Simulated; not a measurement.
# ScH4Pd3: one candidate structure, part 2 of 2

Aim: relax ScH4Pd3 from this start, Tl3VS4 type (I-43m, No. 217), and see where it ends.

DFT PBE, scalar-relativistic, plane waves, PAW. Earlier steps stand in the parts before.

**4. The relaxation**

input.yaml reads:

```yaml
crystal:
  lattice:
    - [-2.7041199329, 2.7041199329, 2.7041199329]
    - [2.7041199329, -2.7041199329, 2.7041199329]
    - [2.7041199329, 2.7041199329, -2.7041199329]
  atoms:
    - { symbol: Sc, position: [0.0, 0.0, 0.0] }
    - { symbol: H, position: [0.5, 0.5, 0.5] }
    - { symbol: H, position: [0.5, 0.0, 0.0] }
    - { symbol: H, position: [0.0, 0.0, 0.5] }
    - { symbol: H, position: [0.0, 0.5, 0.0] }
    - { symbol: Pd, position: [0.0, 0.5, 0.5] }
    - { symbol: Pd, position: [0.5, 0.0, 0.5] }
    - { symbol: Pd, position: [0.5, 0.5, 0.0] }
basis:
  ecutwfc: 420
kpoints:
  mp_grid: { grid: [10, 10, 10] }
hamiltonian:
  xc: pbe
scf:
  occupations: { method: gaussian, width: 0.1 }
output:
  forces: true
  stress: true
  eigenvalues: true
relax:
  adjacent_minimum: "off"
  f_tol: 0.01
  max_steps: 80
  cell: { stress_tol: 0.05 }
```

Launch:

```console
$ dft run input.yaml --threads 1 --pin off --max-ram 2560MiB --backend cpu --events-out ev --progress --plain --runs-dir out
```

Log:

```text
Warning: RAYON_NUM_THREADS=1 ignored (pool sized by the plan → 1); use --threads N
Engine: dft, aarch64-unknown-linux-gnu
Pseudopotentials: kind: paw
Pseudopotential: Sc, paw, valence charge 11, recommended cutoff 420 eV (normal), Sc.paw
Pseudopotential: H, paw, valence charge 1, recommended cutoff 420 eV (normal), H.paw
Pseudopotential: Pd, paw, valence charge 18, recommended cutoff 420 eV (normal), Pd.paw
Functional definition: PBE
  parameter kappa = 0.804
  parameter beta = 0.06672455060314922
  exchange = pbe_x(kappa = kappa, mu = beta*pi^2/3)
  correlation = pbe_c(beta = beta)
Crystal: 8 atoms, lattice volume = 79.093 Å³
Basis set: ecut = 420 eV, 1505 PW (Γ), exchange–correlation on 64×64×64 points (8 copies of the dense FFT grid, shifted against one another)
Bands: 43, of which v1, the nominal top of the filled ones, is band 35 counted from 1 (34 counted from 0)
Symmetry: 48 space group operations
Space group: Im-3m (ITA 229), of the structure as read, at distance tolerance 4.3e-5 Å
k-points: 47 of 1000
Non-local potential: Sc, projectors of the file, l = 0: 3, l = 1: 2, l = 2: 3, l = 3: 1
Non-local potential: H, projectors of the file, l = 0: 2, l = 1: 1
Non-local potential: Pd, projectors of the file, l = 0: 2, l = 1: 2, l = 2: 2, l = 3: 1
PAW form: soft (Blöchl's): semilocal exchange-correlation on the pseudo side does not see the compensation charge
PAW one-centre angular grid: Sc, 590 points (default); XC on 64 Gauss nodes
PAW one-centre angular grid: H, 110 points (default); XC on 64 Gauss nodes
PAW one-centre angular grid: Pd, 590 points (default); XC on 64 Gauss nodes
Initial density: superposition of atomic densities (neutral atoms: chi_scale 0, normalization atom), corrected by the library's trained network
Initial wavefunctions: pseudopotential atomic-orbital guess
Functional: x = pbe(κ = 0.804, μ = 0.2195149727645171), c = pbe(β = 0.06672455060314922)
SCF iter   1: F=—  HF=-23117.084889 eV  |F-HF|=—  |Δ(HF+E_count)|=         —  Δρ=1.25e-2  dr2=6.49e-2  ethr=1.77e-3  ⟨swp⟩=4.8  Hψ=7103  notcnv=0
preconditioner: auto → Kerker (q_TF=auto, 2.667 Å⁻¹)  [metal: Δε(μ)=0.049 eV  Ē_g=6.092 eV  σ=0.100 eV  W_gap=0.27  n_scr=18 (ndim 8)  ℏωp=25.4 eV  f_vac=0.000  D(μ)=2.73/eV (n_scr^D=18)]
SCF iter   2: F=—  HF=-23117.073917 eV  |F-HF|=—  |Δ(HF+E_count)|=   1.10e-2  Δρ=6.23e-3  dr2=1.59e-2  ethr=9.41e-5  ⟨swp⟩=1.0  Hψ=2397  notcnv=0
SCF iter   3: F=—  HF=-23117.070341 eV  |F-HF|=—  |Δ(HF+E_count)|=   3.58e-3  Δρ=1.06e-3  dr2=7.37e-4  ethr=2.31e-5  ⟨swp⟩=2.4  Hψ=2675  notcnv=0
SCF iter   4: F=—  HF=-23117.070246 eV  |F-HF|=—  |Δ(HF+E_count)|=   9.45e-5  Δρ=3.00e-4  dr2=6.83e-5  ethr=1.07e-6  ⟨swp⟩=2.3  Hψ=2751  notcnv=0
SCF iter   5: F=—  HF=-23117.070244 eV  |F-HF|=—  |Δ(HF+E_count)|=   2.58e-6  Δρ=5.95e-5  dr2=5.05e-6  ethr=9.90e-8  ⟨swp⟩=2.3  Hψ=2578  notcnv=0
SCF iter   6: F=—  HF=-23117.070243 eV  |F-HF|=—  |Δ(HF+E_count)|=   4.74e-7  Δρ=1.16e-5  dr2=1.81e-7  ethr=7.32e-9  ⟨swp⟩=1.8  Hψ=2031  notcnv=0
SCF iter   7: F=-23117.070243 eV  HF=-23117.070243 eV  |F-HF|=9.44e-9  |Δ(HF+E_count)|=   3.14e-8  Δρ=3.07e-6  dr2=1.34e-8  ethr=1.45e-10  ⟨swp⟩=6.9  Hψ=6734  notcnv=0
SCF 1 converged in 7 iterations: F = -23117.070243 eV  dr2 = 1.34e-8
relax step   1: F+E_penalty+E_count = -23117.07024320 eV  Δ(F+E_penalty+E_count) = +0.000e0 eV  max|allowed force component| = 1.686e-28 eV/Å  Δτ_max = 0.0000 Å  P = +0.448 GPa  Ω = 79.093 Å³  (7 SCF iters, dr2 threshold 1.00e-7 eV, accepted)
Crystal: 8 atoms, lattice volume = 79.624 Å³
Basis set: ecut = 420 eV, 1553 PW (Γ), exchange–correlation on 64×64×64 points (8 copies of the dense FFT grid, shifted against one another)
Initial density: handed on by an earlier stage of this run
Initial wavefunctions: those handed on with the density
iter 1 solved again at ethr=5.98e-6 eV; its pass at ethr=3.10e-3 eV (dr2=4.13e-3 eV) is discarded
SCF iter   1: F=—  HF=-23117.070657 eV  |F-HF|=—  |Δ(HF+E_count)|=         —  Δρ=1.66e-3  dr2=4.64e-3  ethr=5.98e-6  ⟨swp⟩=2.0  Hψ=7051  notcnv=0
preconditioner: auto → Kerker (q_TF=auto, 2.664 Å⁻¹)  [metal: Δε(μ)=0.059 eV  Ē_g=6.025 eV  σ=0.100 eV  W_gap=0.32  n_scr=18 (ndim 8)  ℏωp=25.3 eV  f_vac=0.000  D(μ)=2.84/eV (n_scr^D=18)]
SCF iter   2: F=—  HF=-23117.070141 eV  |F-HF|=—  |Δ(HF+E_count)|=   5.16e-4  Δρ=8.69e-4  dr2=1.48e-3  ethr=5.98e-6  ⟨swp⟩=1.0  Hψ=2021  notcnv=0
SCF iter   3: F=—  HF=-23117.069877 eV  |F-HF|=—  |Δ(HF+E_count)|=   2.64e-4  Δρ=1.78e-4  dr2=6.73e-5  ethr=2.15e-6  ⟨swp⟩=1.0  Hψ=2024  notcnv=0
SCF iter   4: F=—  HF=-23117.069869 eV  |F-HF|=—  |Δ(HF+E_count)|=   7.95e-6  Δρ=4.93e-5  dr2=1.32e-6  ethr=9.75e-8  ⟨swp⟩=1.7  Hψ=2279  notcnv=0
iter 5 did not close the SCF: its close was put off for the readings that it lacked (scf_convergence_deferred on its scf_iter line)
SCF iter   5: F=-23117.069869 eV  HF=-23117.069869 eV  |F-HF|=2.07e-8  |Δ(HF+E_count)|=   1.05e-7  Δρ=9.11e-6  dr2=6.97e-8  ethr=1.91e-9  ⟨swp⟩=2.0  Hψ=2796  notcnv=0
SCF iter   6: F=-23117.069869 eV  HF=-23117.069869 eV  |F-HF|=9.57e-10  |Δ(HF+E_count)|=   5.05e-9  Δρ=1.82e-6  dr2=2.92e-9  ethr=1.01e-10  ⟨swp⟩=2.0  Hψ=6249  notcnv=0
the search or the solves at the SCF's close seem to have found levels that the self-consistency loop had missed (the run counts 1). By its estimate they hold under 1e-12 electrons; where the run keeps them, the occupations were computed again with them
SCF 2 converged in 6 iterations: F = -23117.069869 eV  dr2 = 2.92e-9
relax step   2: F+E_penalty+E_count = -23117.06986886 eV  Δ(F+E_penalty+E_count) = +3.743e-4 eV  max|allowed force component| = 1.750e-28 eV/Å  Δτ_max = 0.0000 Å  P = -0.416 GPa  Ω = 79.624 Å³  energy of the carried Pulay correction = -4.183e-4 eV  (6 SCF iters, dr2 threshold 5.01e-7 eV, accepted)
Crystal: 8 atoms, lattice volume = 79.367 Å³
iter 1 solved again at ethr=1.44e-6 eV; its pass at ethr=3.10e-3 eV (dr2=9.95e-4 eV) is discarded
SCF iter   1: F=—  HF=-23117.070592 eV  |F-HF|=—  |Δ(HF+E_count)|=         —  Δρ=8.09e-4  dr2=1.09e-3  ethr=1.44e-6  ⟨swp⟩=1.8  Hψ=6601  notcnv=0
preconditioner: auto → Kerker (q_TF=auto, 2.665 Å⁻¹)  [metal: Δε(μ)=0.055 eV  Ē_g=6.013 eV  σ=0.100 eV  W_gap=0.30  n_scr=18 (ndim 8)  ℏωp=25.4 eV  f_vac=0.000  D(μ)=2.92/eV (n_scr^D=18)]
SCF iter   2: F=—  HF=-23117.070472 eV  |F-HF|=—  |Δ(HF+E_count)|=   1.20e-4  Δρ=4.26e-4  dr2=3.55e-4  ethr=1.44e-6  ⟨swp⟩=1.0  Hψ=2021  notcnv=0
SCF iter   3: F=—  HF=-23117.070409 eV  |F-HF|=—  |Δ(HF+E_count)|=   6.26e-5  Δρ=8.50e-5  dr2=1.53e-5  ethr=5.14e-7  ⟨swp⟩=1.1  Hψ=2025  notcnv=0
iter 4 did not close the SCF: its close was put off for the readings that it lacked (scf_convergence_deferred on its scf_iter line)
SCF iter   4: F=-23117.070407 eV  HF=-23117.070407 eV  |F-HF|=5.70e-8  |Δ(HF+E_count)|=   2.31e-6  Δρ=2.25e-5  dr2=2.79e-7  ethr=2.22e-8  ⟨swp⟩=1.8  Hψ=2330  notcnv=0
iter 5 did not close the SCF: its close was put off for the readings that it lacked (scf_convergence_deferred on its scf_iter line)
SCF iter   5: F=-23117.070407 eV  HF=-23117.070407 eV  |F-HF|=5.40e-9  |Δ(HF+E_count)|=   2.81e-8  Δρ=4.15e-6  dr2=1.51e-8  ethr=4.04e-10  ⟨swp⟩=2.0  Hψ=2799  notcnv=0
SCF iter   6: F=-23117.070407 eV  HF=-23117.070407 eV  |F-HF|=1.96e-10  |Δ(HF+E_count)|=   1.03e-9  Δρ=8.01e-7  dr2=5.55e-10  ethr=2.19e-11  ⟨swp⟩=1.4  Hψ=5199  notcnv=0
SCF 3 converged in 6 iterations: F = -23117.070407 eV  dr2 = 5.55e-10
relax step   3: F+E_penalty+E_count = -23117.07040664 eV  Δ(F+E_penalty+E_count) = -5.378e-4 eV  max|allowed force component| = 3.843e-29 eV/Å  Δτ_max = 0.0000 Å  P = -0.003 GPa  Ω = 79.367 Å³  energy of the carried Pulay correction = -2.165e-4 eV  (6 SCF iters, dr2 threshold 4.32e-7 eV, accepted)
Initial wavefunctions: pseudopotential atomic-orbital guess (no wavefunctions were taken with the density)
iter 1 solved again at ethr=1.35e-8 eV; its pass at ethr=3.10e-3 eV (dr2=9.31e-6 eV) is discarded
SCF iter   1: F=—  HF=-23117.070660 eV  |F-HF|=—  |Δ(HF+E_count)|=         —  Δρ=1.17e-5  dr2=1.41e-8  ethr=1.35e-8  ⟨swp⟩=3.2  Hψ=11610  notcnv=0
preconditioner: auto → Kerker (q_TF=auto, 2.665 Å⁻¹)  [metal: Δε(μ)=0.057 eV  Ē_g=6.023 eV  σ=0.100 eV  W_gap=0.31  n_scr=18 (ndim 8)  ℏωp=25.4 eV  f_vac=0.000  D(μ)=2.89/eV (n_scr^D=18)]
SCF iter   2: F=—  HF=-23117.070664 eV  |F-HF|=—  |Δ(HF+E_count)|=   4.02e-6  Δρ=6.09e-6  dr2=3.75e-9  ethr=2.04e-11  ⟨swp⟩=2.0  Hψ=3540  notcnv=0
SCF iter   3: F=—  HF=-23117.070664 eV  |F-HF|=—  |Δ(HF+E_count)|=   1.33e-8  Δρ=6.22e-7  dr2=8.62e-11  ethr=5.44e-12  ⟨swp⟩=2.0  Hψ=2935  notcnv=0
iter 4 did not close the SCF: its close was put off for the readings that it lacked (scf_convergence_deferred on its scf_iter line)
SCF iter   4: F=-23117.070664 eV  HF=-23117.070664 eV  |F-HF|=7.28e-12  |Δ(HF+E_count)|=  1.24e-10  Δρ=1.07e-7  dr2=1.31e-11  ethr=1.00e-12  ⟨swp⟩=1.0  Hψ=2021  notcnv=0
iter 5 did not close the SCF: its close was put off for the readings that it lacked (scf_convergence_deferred on its scf_iter line)
SCF iter   5: F=-23117.070664 eV  HF=-23117.070664 eV  |F-HF|=0.00e0  |Δ(HF+E_count)|=    0.00e0  Δρ=3.14e-8  dr2=1.56e-12  ethr=1.00e-12  ⟨swp⟩=1.0  Hψ=2021  notcnv=0
iter 6 did not close the SCF: its close was put off for the readings that it lacked (scf_convergence_deferred on its scf_iter line)
SCF iter   6: F=-23117.070664 eV  HF=-23117.070664 eV  |F-HF|=7.28e-12  |Δ(HF+E_count)|=  7.28e-12  Δρ=1.13e-8  dr2=2.04e-13  ethr=1.00e-12  ⟨swp⟩=1.0  Hψ=2021  notcnv=0
iter 7 did not close the SCF: its close was put off for the readings that it lacked (scf_convergence_deferred on its scf_iter line)
SCF iter   7: F=-23117.070664 eV  HF=-23117.070664 eV  |F-HF|=0.00e0  |Δ(HF+E_count)|=  7.28e-12  Δρ=3.44e-9  dr2=1.46e-14  ethr=1.00e-12  ⟨swp⟩=1.0  Hψ=2021  notcnv=0
SCF iter   8: F=-23117.070664 eV  HF=-23117.070664 eV  |F-HF|=7.28e-12  |Δ(HF+E_count)|=  7.28e-12  Δρ=4.29e-10  dr2=2.50e-16  ethr=1.00e-12  ⟨swp⟩=1.0  Hψ=4230  notcnv=0
SCF 4 converged in 8 iterations: F = -23117.070664 eV  dr2 = 2.50e-16
relax step   4: F+E_penalty+E_count = -23117.07066383 eV  Δ(F+E_penalty+E_count) = -2.572e-4 eV  max|allowed force component| = 3.537e-29 eV/Å  Δτ_max = 0.0000 Å  P = -0.003 GPa  Ω = 79.367 Å³  stress off target by 3.23e-3 GPa  SCF on the basis re-selected at this cell (its energy is not comparable with the rows above)  (8 SCF iters)
basis re-selected at this cell: Δ(F+E_penalty+E_count) = -2.572e-4 eV, ΔP = -0.001 GPa vs the last step (what re-selecting the basis moved, of the pressure what is left beyond the Pulay correction that the steps carried, after the strain that the cell walked since its last selection, with what the two solves' SCF thresholds leave and, on support functions, any second-order correction that the steps lacked; it is no measure of the basis error at this ecutwfc). This SCF's stress stands 3.23e-3 GPa from its target on what of the cell is left free (relax.cell.stress_tol is 5.00e-2 GPa) and its largest allowed force component is 3.54e-29 eV/Å (relax.f_tol is 1.00e-2 eV/Å): within both
SCF converged after 8 iterations
Free energy (F): -23117.070664 eV
Harris-Foulkes:  -23117.070664 eV  (|F-HF|=7.28e-12)
Internal energy: -23117.056221 eV  (E = F + TS)
E sigma→0 (E₀):  -23117.063442 eV
Entropy (-TS):   -0.014443 eV (-1.805 meV/atom)
Fermi energy:    15.075104 eV
--- Per-component energies (eV) ---
  E_band       = -780.372542
  E_kinetic    = 1858.088100
  E_local      = -7416.059643  (includes V_loc(G=0)·N_el)
  E_nonlocal   = 741.085283
  E_hartree    = 2978.848411
  E_xc         = -646.088900
  E_vxc        = -810.431960  (∫ρ·V_xc dr)
  E_paw        = -12210.661627  (= ΣΔE_a)
  E_vpaw       = -1110.747477  (= ΣTr[D̂ρ^β])
  E_aug_tail   = -0.003668  (compensation charges beyond the density's cutoff)
  E_ewald      = -8422.264178
  E_smearing   = -0.014443  (= −TS)
  E_closure    = 0.000000  (closes the sum)
  Σ components = -23117.070664   (vs F -23117.070664, Δ=0.00e0)
--- Forces (eV/Å), atoms counted from 1 ---
  atom   1  Sc    -0.00000000     0.00000000    -0.00000000
  atom   2  H      0.00000000    -0.00000000     0.00000000
  atom   3  H      0.00000000    -0.00000000    -0.00000000
  atom   4  H     -0.00000000     0.00000000    -0.00000000
  atom   5  H     -0.00000000    -0.00000000    -0.00000000
  atom   6  Pd     0.00000000    -0.00000000    -0.00000000
  atom   7  Pd     0.00000000     0.00000000     0.00000000
  atom   8  Pd     0.00000000     0.00000000     0.00000000
  max |Σ_I F_I| component: 8.09e-29 eV/Å
--- Stress (GPa, compression-positive) ---
       -0.003227      -0.000000       0.000000
       -0.000000      -0.003227      -0.000000
        0.000000       0.000000      -0.003227
  P = ⅓ Tr σ = -0.0032 GPa (-0.032 kbar)
--- Band table (eV; the first three rows and the last of 47) ---
  k-point 0: bands = ["-69.5220", "-69.4874", "-69.4874", "-35.3575", "-35.3575", "-35.3575", "-35.3500", "-35.3364", "-35.3364", "-35.3364", "-35.0981", "-35.0981", "-35.0981", "-13.9789", "-13.9789", "-13.9789", "5.6539", "8.1847", "8.1847", "8.1847", "10.3154", "10.3154", "11.0729", "11.8544", "11.8544", "12.7466", "12.7466", "12.7466", "13.4532", "13.4532", "13.4532", "14.9668", "15.8057", "15.8057", "15.8057", "17.5359", "17.5359", "17.8402", "17.8402", "17.8402", "18.4423", "18.4423", "18.4423"]
  k-point 1: bands = ["-69.5213", "-69.4882", "-69.4874", "-35.3879", "-35.3576", "-35.3514", "-35.3512", "-35.3363", "-35.3361", "-35.2984", "-35.1046", "-35.1044", "-35.0982", "-13.9812", "-13.9803", "-13.9794", "5.7653", "8.2373", "8.2439", "8.2540", "10.3457", "10.3800", "11.0983", "11.8491", "11.8911", "12.6766", "12.6955", "12.6985", "13.3681", "13.4051", "13.4160", "14.7267", "15.4076", "15.4882", "15.7612", "16.9367", "17.0614", "17.6750", "17.9331", "18.1426", "18.1616", "18.7119", "18.8738"]
  k-point 2: bands = ["-69.5191", "-69.4903", "-69.4875", "-35.4275", "-35.3577", "-35.3364", "-35.3361", "-35.3336", "-35.3318", "-35.2587", "-35.1235", "-35.1228", "-35.0984", "-13.9872", "-13.9837", "-13.9806", "6.0899", "8.3632", "8.4102", "8.4543", "10.4255", "10.5716", "11.1541", "11.8524", "11.9644", "12.4746", "12.5260", "12.5416", "13.1326", "13.3217", "13.3320", "14.1781", "14.4935", "14.9787", "15.6602", "16.3601", "16.5127", "16.9969", "17.3523", "18.4282", "18.4347", "19.5140", "19.7895"]
  k-point 46: bands = ["-69.5103", "-69.5103", "-69.4763", "-35.3709", "-35.3709", "-35.3709", "-35.3494", "-35.3235", "-35.3235", "-35.3235", "-35.0987", "-35.0987", "-35.0987", "-13.9871", "-13.9871", "-13.9871", "9.5388", "9.5388", "9.5388", "10.2386", "10.2386", "10.5299", "10.5497", "10.6037", "10.6037", "10.6037", "11.5114", "11.5114", "12.4380", "12.4380", "12.4380", "13.3555", "13.3555", "13.3555", "13.7481", "16.0371", "16.0371", "16.9542", "16.9542", "16.9542", "18.5741", "19.8593", "19.8593"]
--- Relaxed structure (3 steps of the walk, 3 accepted, 1 SCFs on fresh bases) ---
  F+E_penalty+E_count = -23117.07066383 eV   max|allowed force component| = 3.537e-29 eV/Å   (the final SCF, on the basis selected at the relaxed cell)
  cell:  # Å, volume = 79.3674 Å³
    - [-2.707243902651997, 2.707243902651997, 2.707243902651997]
    - [2.707243902651997, -2.707243902651997, 2.707243902651997]
    - [2.707243902651997, 2.707243902651997, -2.707243902651997]
  atoms:
    - { symbol: Sc, position: [-9.579738134164866e-35, 1.4364970348230977e-34, 1.2222744298874365e-34] }
    - { symbol: H, position: [0.5, 0.5, 0.5] }
    - { symbol: H, position: [0.5, 0.0, 0.0] }
    - { symbol: H, position: [0.0, 0.0, 0.5] }
    - { symbol: H, position: [0.0, 0.5, 0.0] }
    - { symbol: Pd, position: [3.543497898063618e-35, 0.5, 0.5] }
    - { symbol: Pd, position: [0.5, -1.1499048820187034e-34, 0.5] }
    - { symbol: Pd, position: [0.5, 0.5, -1.675076079219562e-34] }
```

Wall time 39 s (1 thread of Arm Neoverse V1, shared host); peak memory 0.42 GiB.

The steps of the relaxation:

```csv
step,E - E(step 1) (eV/cell),largest force component (eV/Å),pressure (GPa),volume (Å³)
1,0.0000,0.0000,0.45,79.09
2,0.0004,0.0000,-0.42,79.62
3,-0.0002,0.0000,0.00,79.37
4,-0.0004,0.0000,0.00,79.37
```

Step 1 is the start. Step 4 repeats the geometry before it on a plane-wave basis chosen anew for that cell, so its energy need not be comparable with the rows above.

Lengths and angles in the start's conventional setting:

|  | before | after | change |
| --- | --- | --- | --- |
| a (Å) | 5.408 | 5.414 | +0.1 % |
| b (Å) | 5.408 | 5.414 | +0.1 % |
| c (Å) | 5.408 | 5.414 | +0.1 % |
| volume (Å³/atom) | 9.89 | 9.92 | +0.3 % |
| shortest distance (Å) | 2.342 | 2.345 | +0.1 % |
| space group (0.01 Å) | Im-3m | Im-3m | same |

The run keeps the 48 symmetry operations of the start, so it could not have lowered the symmetry.

**5. Results**

This closing draws on all 2 parts. Changes of volume or cell count from the first structure of part 1.

Formation energies count from the elements, computed with the same settings in runs not shown here.

```
                          quantity                                                                      value
               cell (conventional)  a = 5.414 Å, b = 5.414 Å, c = 5.414 Å, α = 90.00°, β = 90.00°, γ = 90.00°
                       space group                                                            Im-3m (No. 229)
                            volume                                                               9.92 Å³/atom
                   gap on the mesh                                                               none (metal)
formation energy from the elements                                                             +0.099 eV/atom
```

The structure ended in another space group than at the start: I-43m to Im-3m. The formation energy of +0.10 eV/atom is positive, so the elements lie lower than this structure; another structure of the compound can lie lower.
